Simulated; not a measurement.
# LuGaN2 (ordered alloy on rocksalt lattice): from bands to localised orbitals, part 3 of 4

Where do the localised orbitals of LuGaN2 (ordered alloy on rocksalt lattice) sit, how far are they spread, and how do the settings change that? Plan: PBE, anion s p, 6×6×6; PBE, anion s p, 4×4×4; PBE, anion s p, 8×8×8; PBE, anion p, 6×6×6; PBE, metal d and anion p, 6×6×6; PBE, metal d, 6×6×6; r2SCAN, anion s p, 6×6×6; r2SCAN, anion p, 6×6×6; r2SCAN, metal d, 6×6×6; HSE06, anion s p, 6×6×6 (level, trial orbitals, Wannier mesh).

Plane waves, PAW; no spin-orbit coupling unless a run is so named.

### Step 7. PBE, metal d, 6×6×6

input.yaml reads:

```yaml
crystal:
  lattice:
    - [1.6090532517, 0.928987328, 5.0670006812]
    - [-1.6090532517, 0.928987328, 5.0670006812]
    - [0.0, -1.857974656, 5.0670006812]
  atoms:
    - { symbol: Ga, position: [1.0, 0.0, 0.0] }
    - { symbol: Lu, position: [0.5, 0.5, 0.5] }
    - { symbol: "N", position: [0.256382637, 0.256382637, 0.256382637] }
    - { symbol: "N", position: [0.743617363, 0.743617363, 0.743617363] }
kpoints:
  mp_grid: { grid: [8, 8, 8] }
  band_path:
    path:
      - [[0.0, 0.0, 0.0], [0.5, 0.5, 0.5], [0.8109241311213, 0.1890758688787, 0.5]]
      - [[0.5, -0.1890758688787, 0.1890758688787], [0.5, 7.06388803123e-17, -8.135245671469e-17], [0.0, 0.0, 0.0], [0.3445379344393, -0.3445379344393, -4.323092624045e-17]]
      - [[0.6554620655607, 1.627313560611e-16, 0.3445379344393], [0.5, 5.4927524307e-17, 0.5], [0.0, 0.0, 0.0]]
    npoints: 10
hamiltonian:
  xc: pbe
scf:
  occupations: { method: fixed }
  n_extra_bands: 6
output:
  forces: false
  stress: false
  eigenvalues: true
  wannier:
    kmesh: [6, 6, 6]
    projections: [{ species: Lu, l: d, shell: 5 }]
    minimise: true
    write_hr: true
    conv_tol: 1.0e-08
    max_iter: 3000
```

The run is started by

```
> dft run input.yaml --threads 4 --pin off --max-ram 3686MiB --backend cpu --events-out ev --progress --plain --runs-dir out
```

The program printed:

```text
Warning: RAYON_NUM_THREADS=4 ignored (pool sized by the plan → 4); use --threads N
basis.fft_grid_basis auto: the FFT boxes are laid along the combinations [[1, 0, -1], [0, 1, -1], [0, 0, 1]] of the cell's own vectors, 3.218, 3.218 and 5.397 Å long. The dense box has 24×24×40 points. Along the cell's own vectors, as sized, it would have 40×40×40, 2.78 times as many. Of the 12 symmetry operations that the crystal satisfies within crystal.symmetry.tolerance (time reversal apart; of a slab, those that keep its plane) the dense box along the cell's own vectors carries 12, and the one as laid loses 8 of those. basis.fft_grid_basis: typed keeps the cell's own vectors: state it where this run's energies or levels are differenced outside the engine with another run's, or held beside a run that keeps those vectors.
Lu: projections on atomic orbitals take those of the free atom [Kr 4d10] 4f14 5s2 5p6 5d1 6s2, of charge +0.00 (hamiltonian.pseudopotentials.projection_atoms); the dataset's partial waves leave at most 5.1e-5 of an orbital's norm unspanned inside its sphere
scf.n_extra_bands = 6 over 24 filled bands (N_el = 48.0): the run solves 30 bands
[... 10 set-up lines as earlier in the session ...]
Crystal: 4 atoms, lattice volume = 45.445 Å³
Basis set: ecut = 420 eV, 899 PW (Γ), FFT grids on a1−a3, a2−a3, a3
Bands: 30, of which v1, the nominal top of the filled ones, is band 24 counted from 1 (23 counted from 0)
[... 2 set-up lines as earlier in the session ...]
k-points: 65 of 512
[... 10 set-up lines as earlier in the session ...]
SCF iter   1: F=—  HF=-19286.558281 eV  |F-HF|=—  |Δ(HF+E_count)|=         —  Δρ=3.03e-3  dr2=2.25e-3  ethr=1.77e-3  ⟨swp⟩=5.0  Hψ=8088  notcnv=0  defer=214
preconditioner: auto → none  [insulator: Δε(μ)=1.485 eV  Ē_g=15.196 eV  n_scr=16 (ndim 8)  ℏωp=37.4 eV  f_vac=0.000  ε∞_Penn≈7.0]
SCF iter   2: F=—  HF=-19286.554388 eV  |F-HF|=—  |Δ(HF+E_count)|=   3.89e-3  Δρ=1.06e-3  dr2=2.61e-4  ethr=4.68e-6  ⟨swp⟩=3.1  Hψ=5846  notcnv=0  defer=260
SCF iter   3: F=—  HF=-19286.554349 eV  |F-HF|=—  |Δ(HF+E_count)|=   3.99e-5  Δρ=5.07e-4  dr2=6.70e-5  ethr=5.44e-7  ⟨swp⟩=3.2  Hψ=4626  notcnv=0  defer=260
SCF iter   4: F=—  HF=-19286.554335 eV  |F-HF|=—  |Δ(HF+E_count)|=   1.32e-5  Δρ=1.94e-4  dr2=1.17e-5  ethr=1.40e-7  ⟨swp⟩=3.2  Hψ=4058  notcnv=0  defer=253
SCF iter   5: F=—  HF=-19286.554332 eV  |F-HF|=—  |Δ(HF+E_count)|=   3.10e-6  Δρ=7.90e-5  dr2=2.48e-6  ethr=2.44e-8  ⟨swp⟩=3.0  Hψ=4219  notcnv=0  defer=248
SCF iter   6: F=-19286.554332 eV  HF=-19286.554332 eV  |F-HF|=4.51e-8  |Δ(HF+E_count)|=   3.72e-7  Δρ=2.18e-5  dr2=8.65e-8  ethr=2.08e-10  ⟨swp⟩=10.4  Hψ=12540  notcnv=0
SCF 1 converged in 6 iterations: F = -19286.554332 eV  dr2 = 8.65e-8
NSCF: frozen V_eff on 73 k-points
NSCF: frozen V_eff on 35 k-points
the Wannier pass solved 35 of the 216 points of its mesh, and has the states at the others by symmetry: states obtained by the crystal's operations at points that were solved too leave a residual of 4.58e-13 eV (read by the count's bands and the next), within 8.33e-6 eV
NSCF: frozen V_eff on 35 k-points
the Wannier pass solved 35 of the 216 points of its mesh, and has the states at the others by symmetry: states obtained by the crystal's operations at points that were solved too leave a residual of 3.91e-13 eV (read by the count's bands and the next), within 8.33e-6 eV
NSCF: frozen V_eff on 35 k-points
the Wannier pass solved 35 of the 216 points of its mesh, and has the states at the others by symmetry: states obtained by the crystal's operations at points that were solved too leave a residual of 2.87e-13 eV (read by the count's bands and the next), within 8.33e-6 eV
SCF converged after 6 iterations
Free energy (F): -19286.554332 eV
Harris-Foulkes:  -19286.554332 eV  (|F-HF|=4.51e-8)
Internal energy: -19286.554332 eV  (E = F + TS)
E sigma→0 (E₀):  -19286.554332 eV
Fermi energy:    15.568245 eV
--- Per-component energies (eV) ---
  E_band       = 203.795370
  E_kinetic    = 802.123235
  E_local      = -8021.480581  (includes V_loc(G=0)·N_el)
  E_nonlocal   = 1097.823641
  E_hartree    = 3454.711255
  E_xc         = -409.742135
  E_vxc        = -472.661106  (∫ρ·V_xc dr)
  E_paw        = -9625.466580  (= ΣΔE_a)
  E_vpaw       = -111.439138  (= ΣTr[D̂ρ^β])
  E_aug_tail   = 0.000050  (compensation charges beyond the density's cutoff)
  E_ewald      = -6584.523216
  E_smearing   = -0.000000  (= −TS)
  E_closure    = -0.000000  (closes the sum)
  Σ components = -19286.554332   (vs F -19286.554332, Δ=0.00e0)
--- Band table (eV; the first three rows and the last of 65) ---
  k-point 0: bands = ["-39.0618", "-10.1253", "-9.5111", "-9.5111", "-0.1164", "1.2343", "1.2582", "1.2582", "1.3421", "1.3421", "2.8697", "9.1129", "11.9913", "12.0208", "12.0208", "12.1757", "12.2664", "12.2664", "12.3339", "13.3688", "13.3688", "15.0325", "15.0325", "15.5682", "17.3330", "20.0244", "20.1782", "20.1782", "20.3658", "23.8294"]
  k-point 1: bands = ["-39.0535", "-10.0898", "-9.6639", "-9.5411", "0.1520", "1.1437", "1.2519", "1.2737", "1.3263", "1.3443", "2.9551", "9.3968", "11.9419", "11.9937", "12.0294", "12.1835", "12.2530", "12.2563", "12.2896", "12.7909", "13.3252", "14.0660", "14.8858", "15.3749", "18.2376", "19.4563", "20.5340", "20.6246", "21.1795", "23.0044"]
  k-point 2: bands = ["-39.0334", "-10.0243", "-9.9895", "-9.6128", "0.6944", "1.0343", "1.2874", "1.2902", "1.3174", "1.3712", "3.1429", "9.6925", "11.6634", "11.9439", "12.0534", "12.0999", "12.1994", "12.2432", "12.2498", "12.3082", "12.8442", "12.9916", "14.5206", "14.8411", "18.8288", "18.9511", "21.3698", "21.7020", "22.6678", "22.8865"]
  k-point 64: bands = ["-39.0618", "-10.1514", "-9.5116", "-9.5116", "0.7888", "1.2602", "1.2602", "1.3446", "1.3446", "1.3876", "1.4566", "10.6481", "12.0358", "12.0358", "12.1215", "12.1514", "12.2673", "12.2673", "12.3339", "12.8535", "13.2843", "13.2843", "15.1564", "15.1564", "18.6377", "19.6298", "20.2228", "20.2228", "20.9283", "22.2981"]
Wannier search: line search 1 of at most 3000: gauge-dependent spread (as the search counts it) 1.6790170 Å², largest recent change 1.7e-1 Å² and fall left 2.8e-3 Å² against conv_tol 1.0e-8 Å², 0 stops escaped
```

It took 7.5 s on 4 threads of Arm Neoverse V1, shared host; peak memory 0.45 GiB.

wannier.win names the bands that the functions span: combinations of 25-33 (counted from 1; 24 are filled). Combinations are drawn from entangled bands, so such a model needn't follow any one band.

The head of wannier.spreads.toml:

```toml
omega_i_ang2 = 28.586270519207567
omega_d_ang2 = 0.0000000000000000005849145919845202
omega_od_ang2 = 1.2970524721520085
omega_total_ang2 = 29.883322991359574
least_projectability = 0.18725952125744788
b_vectors_match_mmn = true
n_iter = 36
converged = true
rejected_fitted_steps = 0
```

The functions (centres in Å, on-site energies from the top of the filled bands):

```
n      x      y      z  spread (Å²)  on-site (eV)  nearest atoms  distance (Å)
1  0.000  0.000  7.601        4.035         5.323            Lu2          0.00
2  0.000  0.000  7.601        8.904         7.747            Lu2          0.00
3  0.000  0.000  7.601        8.864         7.747            Lu2          0.00
4  0.000  0.000  7.601        4.045         5.315            Lu2          0.00
5  0.000  0.000  7.601        4.035         5.323            Lu2          0.00
```

The largest hoppings ⟨m, 0|H|n, R⟩, one of each Hermitian pair (signs follow the phases of the functions):

```
m  n       R  distance (Å)  t (eV)
5  5  1 0 -1          3.22  -1.099
1  1  0 1 -1          3.22  -1.099
4  4  1 -1 0          3.22  -1.093
2  2  1 1 -1          6.28   0.423
2  2  2 -2 0          6.44   0.355
4  4  0 1 -1          3.22   0.345
4  4  1 0 -1          3.22   0.345
1  1  1 0 -1          3.22   0.344
5  5  0 1 -1          3.22   0.344
5  5  1 -1 0          3.22   0.341
1  1  1 -1 0          3.22   0.341
3  3  1 -1 0          3.22  -0.326
2  2  1 0 -1          3.22  -0.291
2  2  0 1 -1          3.22  -0.291
```

Interpolated bands at the corners of the path, eV from the top of the filled bands:

```
point    e1    e2    e3    e4     e5
    Γ  4.61  4.61  4.77  8.26   8.26
    T  4.65  4.65  5.26  6.73   6.73
  H_2  4.33  4.76  6.42  8.80   9.10
  H_0  4.33  4.76  6.42  8.79   9.10
    L  2.62  6.97  7.95  8.05   8.23
    Γ  4.61  4.61  4.77  8.26   8.26
  S_0  4.47  5.29  5.96  8.50   9.35
  S_2  4.47  5.29  5.96  8.50   9.35
    F  1.48  7.61  8.23  9.93  10.37
    Γ  4.61  4.61  4.77  8.26   8.26
```

Along the path each interpolated band stays within 0.57, 0.57, 0.31, 1.03, 1.54 eV of the nearest computed level, from the lowest band up.

Misses of an eV or more mean that the model does not follow those bands.

The least projectability is 0.19: some state is hardly reached by the trial orbitals.

### Step 8. r2SCAN, anion s p, 6×6×6

input.yaml, as its differences from that of step 7:

```diff
@@ -19,3 +19,3 @@
 hamiltonian:
-  xc: pbe
+  xc: r2scan
 scf:
@@ -29,3 +29,3 @@
     kmesh: [6, 6, 6]
-    projections: [{ species: Lu, l: d, shell: 5 }]
+    projections: [{ species: "N", l: s, shell: 2 }, { species: "N", l: p, shell: 2 }]
     minimise: true
@@ -34 +34,5 @@
     max_iter: 3000
+  write_density: true
+  write_potential: true
+  elf: true
+  volumetric_format: npy
```

The run is started by

```
> dft run input.yaml --threads 4 --pin off --max-ram 3686MiB --backend cpu --events-out ev --progress --plain --runs-dir out
```

The program printed, cut to the lines that bear on the results:

```text
Warning: RAYON_NUM_THREADS=4 ignored (pool sized by the plan → 4); use --threads N
[...]
Lu: projections on atomic orbitals take those of the free atom [Kr 4d10] 4f14 5s2 5p6 5d1 6s2, of charge +0.00 (hamiltonian.pseudopotentials.projection_atoms); the dataset's partial waves leave at most 5.1e-5 of an orbital's norm unspanned inside its sphere
scf.n_extra_bands = 6 over 24 filled bands (N_el = 48.0): the run solves 30 bands
[...]
[... 1 set-up line as earlier in the session ...]
[...]
SCF converged after 8 iterations
Free energy (F): -19307.714726 eV
[...]
E sigma→0 (E₀):  -19307.714726 eV
Fermi energy:    15.360369 eV
[...]
--- Band table (eV; the first three rows and the last of 65) ---
[...]
Wannier search: line search 1 of at most 3000: gauge-dependent spread (as the search counts it) 3.1457684 Å², largest recent change 2.8e-1 Å² and fall left 2.8e-3 Å² against conv_tol 1.0e-8 Å², 0 stops escaped
```

It took 9 s on 4 threads of Arm Neoverse V1, shared host; peak memory 0.53 GiB.

wannier.win names the bands that the functions span: combinations of 5-24 (counted from 1; 24 are filled). Combinations are drawn from entangled bands, so such a model needn't follow any one band.

The head of wannier.spreads.toml:

```toml
omega_i_ang2 = 20.71382988455963
omega_d_ang2 = 0.06009052627164164
omega_od_ang2 = 1.6046866678815959
omega_total_ang2 = 22.378607078712868
least_projectability = 0.7090014125405679
b_vectors_match_mmn = true
n_iter = 28
converged = true
rejected_fitted_steps = 0
```

The functions (centres in Å, on-site energies from the top of the filled bands):

```
n       x       y       z  spread (Å²)  on-site (eV)  nearest atoms  distance (Å)
1  -0.423   0.244   4.056        2.811        -6.050             N3          0.51
2   0.423  -0.244  11.145        2.811        -6.050             N4          0.51
3   0.000   0.000   3.512        2.755        -5.490             N3          0.39
4   0.423   0.244   4.056        2.811        -6.050             N3          0.51
5   0.000  -0.489   4.056        2.811        -6.050             N3          0.51
6   0.000   0.000  11.689        2.755        -5.490             N4          0.39
7  -0.423  -0.244  11.145        2.811        -6.050             N4          0.51
8   0.000   0.489  11.145        2.811        -6.050             N4          0.51
```

Along the path each interpolated band stays within 0.17, 0.34, 0.10, 0.39, 0.29, 0.32, 0.14, 0.05 eV of the nearest computed level, from the lowest band up.

### Step 9. r2SCAN, anion p, 6×6×6

input.yaml, as its differences from that of step 8:

```diff
@@ -29,3 +29,3 @@
     kmesh: [6, 6, 6]
-    projections: [{ species: "N", l: s, shell: 2 }, { species: "N", l: p, shell: 2 }]
+    projections: [{ species: "N", l: p, shell: 2 }]
     minimise: true
@@ -34,5 +34 @@
     max_iter: 3000
-  write_density: true
-  write_potential: true
-  elf: true
-  volumetric_format: npy
```

The run is started by

```
> dft run input.yaml --threads 4 --pin off --max-ram 3686MiB --backend cpu --events-out ev --progress --plain --runs-dir out
```

The program printed:

```text
Warning: RAYON_NUM_THREADS=4 ignored (pool sized by the plan → 4); use --threads N
basis.fft_grid_basis auto: the FFT boxes are laid along the combinations [[1, 0, -1], [0, 1, -1], [0, 0, 1]] of the cell's own vectors, 3.218, 3.218 and 5.397 Å long. The dense box has 24×24×40 points. Along the cell's own vectors, as sized, it would have 40×40×40, 2.78 times as many. Of the 12 symmetry operations that the crystal satisfies within crystal.symmetry.tolerance (time reversal apart; of a slab, those that keep its plane) the dense box along the cell's own vectors carries 12, and the one as laid loses 8 of those. basis.fft_grid_basis: typed keeps the cell's own vectors: state it where this run's energies or levels are differenced outside the engine with another run's, or held beside a run that keeps those vectors.
Lu: projections on atomic orbitals take those of the free atom [Kr 4d10] 4f14 5s2 5p6 5d1 6s2, of charge +0.00 (hamiltonian.pseudopotentials.projection_atoms); the dataset's partial waves leave at most 5.1e-5 of an orbital's norm unspanned inside its sphere
scf.n_extra_bands = 6 over 24 filled bands (N_el = 48.0): the run solves 30 bands
[... 2 set-up lines as earlier in the session ...]
Pseudopotential: Ga, paw, valence charge 13, recommended cutoff 500 eV (meta_gga), Ga.paw
Pseudopotential: Lu, paw, valence charge 25, recommended cutoff 500 eV (meta_gga), Lu.paw
Pseudopotential: N, paw, valence charge 5, recommended cutoff 500 eV (meta_gga), N.paw
Functional definition: r2SCAN
  parameter k0 = 0.174
  parameter k1 = 0.065
  parameter a1 = 4.9479
  exchange = r2scan_x(k0 = k0, k1 = k1, a1 = a1)
  correlation = r2scan_c
Crystal: 4 atoms, lattice volume = 45.445 Å³
Basis set: ecut = 500 eV, 1141 PW (Γ), FFT grids on a1−a3, a2−a3, a3, exchange–correlation on 96×96×160 points (64 copies of the dense FFT grid, shifted against one another)
Bands: 30, of which v1, the nominal top of the filled ones, is band 24 counted from 1 (23 counted from 0)
[... 2 set-up lines as earlier in the session ...]
k-points: 65 of 512
[... 4 set-up lines as earlier in the session ...]
PAW frozen core: Ga, regenerated for the run's functional (the file was generated under x = pbe(κ = 0.804, μ = 0.2195149727645171), c = pbe(β = 0.06672455060314922))
PAW frozen core: Lu, regenerated for the run's functional (the file was generated under x = pbe(κ = 0.804, μ = 0.2195149727645171), c = pbe(β = 0.06672455060314922))
PAW frozen core: N, regenerated for the run's functional (the file was generated under x = pbe(κ = 0.804, μ = 0.2195149727645171), c = pbe(β = 0.06672455060314922))
PAW one-centre angular grid: Ga, 590 points (default); XC on 160 Gauss nodes
PAW one-centre angular grid: Lu, 974 points (default); XC on 160 Gauss nodes
PAW one-centre angular grid: N, 302 points (default); XC on 160 Gauss nodes
[... 2 set-up lines as earlier in the session ...]
Functional: x = r2scan, c = r2scan; τ floored in thin density (d = 2e-4 eV/Å³)
SCF iter   1: F=—  HF=-19307.634386 eV  |F-HF|=—  |Δ(HF+E_count)|=         —  Δρ=1.54e-2  dr2=5.91e-2  dr2_τ=1.97e-1  ethr=1.77e-3  ⟨swp⟩=5.0  Hψ=8145  notcnv=0  defer=187
preconditioner: auto → none  [insulator: Δε(μ)=1.957 eV  Ē_g=16.209 eV  n_scr=16 (ndim 8)  ℏωp=37.4 eV  f_vac=0.000  ε∞_Penn≈6.3]
SCF iter   2: F=—  HF=-19307.734538 eV  |F-HF|=—  |Δ(HF+E_count)|=   1.00e-1  Δρ=9.42e-3  dr2=2.52e-2  dr2_τ=4.44e-3  ethr=1.23e-4  ⟨swp⟩=3.5  Hψ=5889  notcnv=0  defer=259
SCF iter   3: F=—  HF=-19307.714597 eV  |F-HF|=—  |Δ(HF+E_count)|=   1.99e-2  Δρ=4.93e-3  dr2=4.26e-3  dr2_τ=3.88e-4  ethr=5.25e-5  ⟨swp⟩=3.2  Hψ=4541  notcnv=0  defer=259
SCF iter   4: F=—  HF=-19307.714812 eV  |F-HF|=—  |Δ(HF+E_count)|=   2.16e-4  Δρ=1.78e-3  dr2=9.94e-4  dr2_τ=9.34e-5  ethr=8.88e-6  ⟨swp⟩=3.6  Hψ=4002  notcnv=0  defer=260
SCF iter   5: F=—  HF=-19307.714739 eV  |F-HF|=—  |Δ(HF+E_count)|=   7.36e-5  Δρ=2.83e-4  dr2=6.57e-5  dr2_τ=3.65e-6  ethr=2.07e-6  ⟨swp⟩=2.7  Hψ=3281  notcnv=0  defer=260
SCF iter   6: F=—  HF=-19307.714725 eV  |F-HF|=—  |Δ(HF+E_count)|=   1.33e-5  Δρ=7.74e-5  dr2=9.48e-7  dr2_τ=2.49e-7  ethr=1.37e-7  ⟨swp⟩=2.0  Hψ=3273  notcnv=0  defer=253
SCF iter   7: F=—  HF=-19307.714726 eV  |F-HF|=—  |Δ(HF+E_count)|=   6.42e-7  Δρ=4.84e-5  dr2=8.23e-7  dr2_τ=1.02e-7  ethr=1.98e-9  ⟨swp⟩=3.3  Hψ=4556  notcnv=0  defer=254
SCF iter   8: F=-19307.714726 eV  HF=-19307.714726 eV  |F-HF|=7.14e-9  |Δ(HF+E_count)|=   2.42e-7  Δρ=9.88e-6  dr2=1.78e-8  dr2_τ=2.52e-9  ethr=2.08e-10  ⟨swp⟩=9.1  Hψ=10672  notcnv=0
SCF 1 converged in 8 iterations: F = -19307.714726 eV  dr2 = 1.78e-8
NSCF: frozen V_eff on 73 k-points
NSCF: frozen V_eff on 35 k-points
the Wannier pass solved 35 of the 216 points of its mesh, and has the states at the others by symmetry: states obtained by the crystal's operations at points that were solved too leave a residual of 4.74e-13 eV (read by the count's bands and the next), within 8.33e-6 eV
SCF converged after 8 iterations
Free energy (F): -19307.714726 eV
Harris-Foulkes:  -19307.714726 eV  (|F-HF|=7.14e-9)
Internal energy: -19307.714726 eV  (E = F + TS)
E sigma→0 (E₀):  -19307.714726 eV
Fermi energy:    15.360376 eV
--- Per-component energies (eV) ---
  E_band       = 177.303662
  E_kinetic    = 802.855878
  E_local      = -8028.191929  (includes V_loc(G=0)·N_el)
  E_nonlocal   = 1093.778778
  E_hartree    = 3461.033796
  E_xc         = -398.587354
  E_vxc        = -523.620554  (∫ρ·V_xc dr)
  E_paw        = -9654.046016  (= ΣΔE_a)
  E_vpaw       = -117.945365  (= ΣTr[D̂ρ^β])
  E_aug_tail   = 0.000013  (compensation charges beyond the density's cutoff)
  E_vtau       = 28.360135  (kinetic-family band-sum trace: ∫τ·v_τ [+ j·A + Jᵃ·Aᵃ] dr)
  E_ewald      = -6584.523216
  E_core_change = -0.034676  (= ΣΔE_core)
  E_smearing   = -0.000000  (= −TS)
  E_closure    = 0.000000  (closes the sum)
  Σ components = -19307.714726   (vs F -19307.714726, Δ=0.00e0)
--- Band table (eV; the first three rows and the last of 65) ---
  k-point 0: bands = ["-40.8329", "-11.2384", "-10.6296", "-10.6296", "-1.1039", "0.5546", "0.5659", "0.5659", "0.6614", "0.6614", "1.8086", "8.8374", "11.8153", "11.8446", "11.8446", "12.0312", "12.1188", "12.1188", "12.1847", "13.1124", "13.1124", "14.8283", "14.8283", "15.3604", "17.6336", "20.3572", "20.4112", "20.4112", "20.6080", "24.1147"]
  k-point 1: bands = ["-40.8244", "-11.2014", "-10.7811", "-10.6589", "-0.8343", "0.4041", "0.5707", "0.5793", "0.6478", "0.6652", "1.9393", "9.1168", "11.7582", "11.8141", "11.8513", "12.0373", "12.1014", "12.1053", "12.1382", "12.5376", "13.0702", "13.8910", "14.6814", "15.1636", "18.5148", "19.7079", "20.8122", "20.8655", "21.4769", "23.4293"]
  k-point 2: bands = ["-40.8040", "-11.1397", "-11.0968", "-10.7290", "-0.2412", "0.1850", "0.5940", "0.5997", "0.6382", "0.6927", "2.1871", "9.3946", "11.4540", "11.6768", "11.8670", "11.9331", "12.0357", "12.0878", "12.1022", "12.1545", "12.6744", "12.7460", "14.3022", "14.6271", "19.0661", "19.2336", "21.6675", "21.9610", "23.0569", "23.4018"]
  k-point 64: bands = ["-40.8328", "-11.2647", "-10.6301", "-10.6301", "-0.1397", "0.4361", "0.5679", "0.5679", "0.6487", "0.6638", "0.6638", "10.3611", "11.8609", "11.8609", "11.9114", "12.0102", "12.1193", "12.1193", "12.1847", "12.6975", "13.0304", "13.0304", "14.9443", "14.9443", "18.9201", "19.9151", "20.4695", "20.4695", "21.2883", "22.5972"]
Wannier search: line search 1 of at most 3000: gauge-dependent spread (as the search counts it) 0.5732143 Å², largest recent change 7.7e-2 Å² and fall left 1.3e-4 Å² against conv_tol 1.0e-8 Å², 0 stops escaped
```

Run time: 7.4 s. Hardware: 4 threads of Arm Neoverse V1, shared host; peak memory 0.5 GiB.

wannier.win names the bands that the functions span: combinations of 12-24 (counted from 1; 24 are filled). Combinations are drawn from entangled bands, so such a model needn't follow any one band.

The head of wannier.spreads.toml:

```toml
omega_i_ang2 = 18.47389383066782
omega_d_ang2 = 0.06603036967701387
omega_od_ang2 = 0.4801826379045794
omega_total_ang2 = 19.02010683824941
least_projectability = 0.6045531851924275
b_vectors_match_mmn = true
n_iter = 28
converged = true
rejected_fitted_steps = 0
```

The functions (centres in Å, on-site energies from the top of the filled bands):

```
n       x       y       z  spread (Å²)  on-site (eV)  nearest atoms  distance (Å)
1   0.098   0.057   3.903        3.170        -3.218             N3          0.11
2  -0.098   0.057   3.903        3.170        -3.218             N3          0.11
3   0.000  -0.113   3.903        3.170        -3.218             N3          0.11
4   0.098  -0.057  11.298        3.170        -3.218             N4          0.11
5  -0.098  -0.057  11.298        3.170        -3.218             N4          0.11
6   0.000   0.113  11.298        3.170        -3.218             N4          0.11
```

Along the path each interpolated band stays within 0.10, 0.38, 0.29, 0.31, 0.13, 0.05 eV of the nearest computed level, from the lowest band up.

[end of part 3 of 4]
